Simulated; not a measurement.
# CaAlSiH: the cost of one run

Computed with an electronic-structure code (DFT PBEsol, scalar-relativistic, plane waves, PAW, unless a step's input says otherwise).

### Step 1. The structure to begin with

It takes space group P3m1 (No. 156, trigonal). The conventional cell has a = 4.143 Å, b = 4.143 Å, c = 4.698 Å, α = 90.00°, β = 90.00°, γ = 120.00°. Ca (site symmetry 3m) has 3 H at 2.42 Å as nearest neighbours. Al (site symmetry 3m) is surrounded by 1 H at 1.75 Å and 3 Si at 2.45 Å. Si (site symmetry 3m) has 3 Al at 2.45 Å as nearest neighbours. H (site symmetry 3m) is surrounded by 1 Al at 1.75 Å and 3 Ca at 2.42 Å.

Structure file:

```
CELL_PARAMETERS angstrom
4.14328 0.00000 0.00000
-2.07164 3.58819 0.00000
0.00000 0.00000 4.69823
ATOMIC_POSITIONS crystal
Ca 0.00000 0.00000 0.99992
Al 0.66667 0.33333 0.45711
Si 0.33333 0.66667 0.56589
H 0.66667 0.33333 0.08378
```

Source of the structure: the Materials Project (structure only).

### Step 2. Probe: one point at the start

input.yaml

```yaml
crystal:
  lattice:
    - [4.1432802295, 0.0, 0.0]
    - [-2.0716401148, 3.5881859337, 0.0]
    - [0.0, 0.0, 4.698226]
  atoms:
    - { symbol: Ca, position: [0.0, 0.0, 0.999921] }
    - { symbol: Al, position: [0.66666667, 0.33333333, 0.457112] }
    - { symbol: Si, position: [0.33333333, 0.66666667, 0.565892] }
    - { symbol: H, position: [0.66666667, 0.33333333, 0.083775] }
basis:
  ecutwfc: 300.0
kpoints:
  mp_grid: { grid: [6, 6, 4] }
hamiltonian:
  xc: pbesol
scf:
  occupations: { method: gaussian, width: 0.1 }
output:
  forces: true
  stress: true
  eigenvalues: true
```

Command:

```bash
dft run input.yaml --threads 1 --pin off --max-ram 1536MiB --backend cpu --events-out ev --progress --plain --runs-dir out
```

What time and memory should one allow on 1 thread of Arm Neoverse N1, shared host?

About 3.1 s, with a peak of 0.34 GiB.
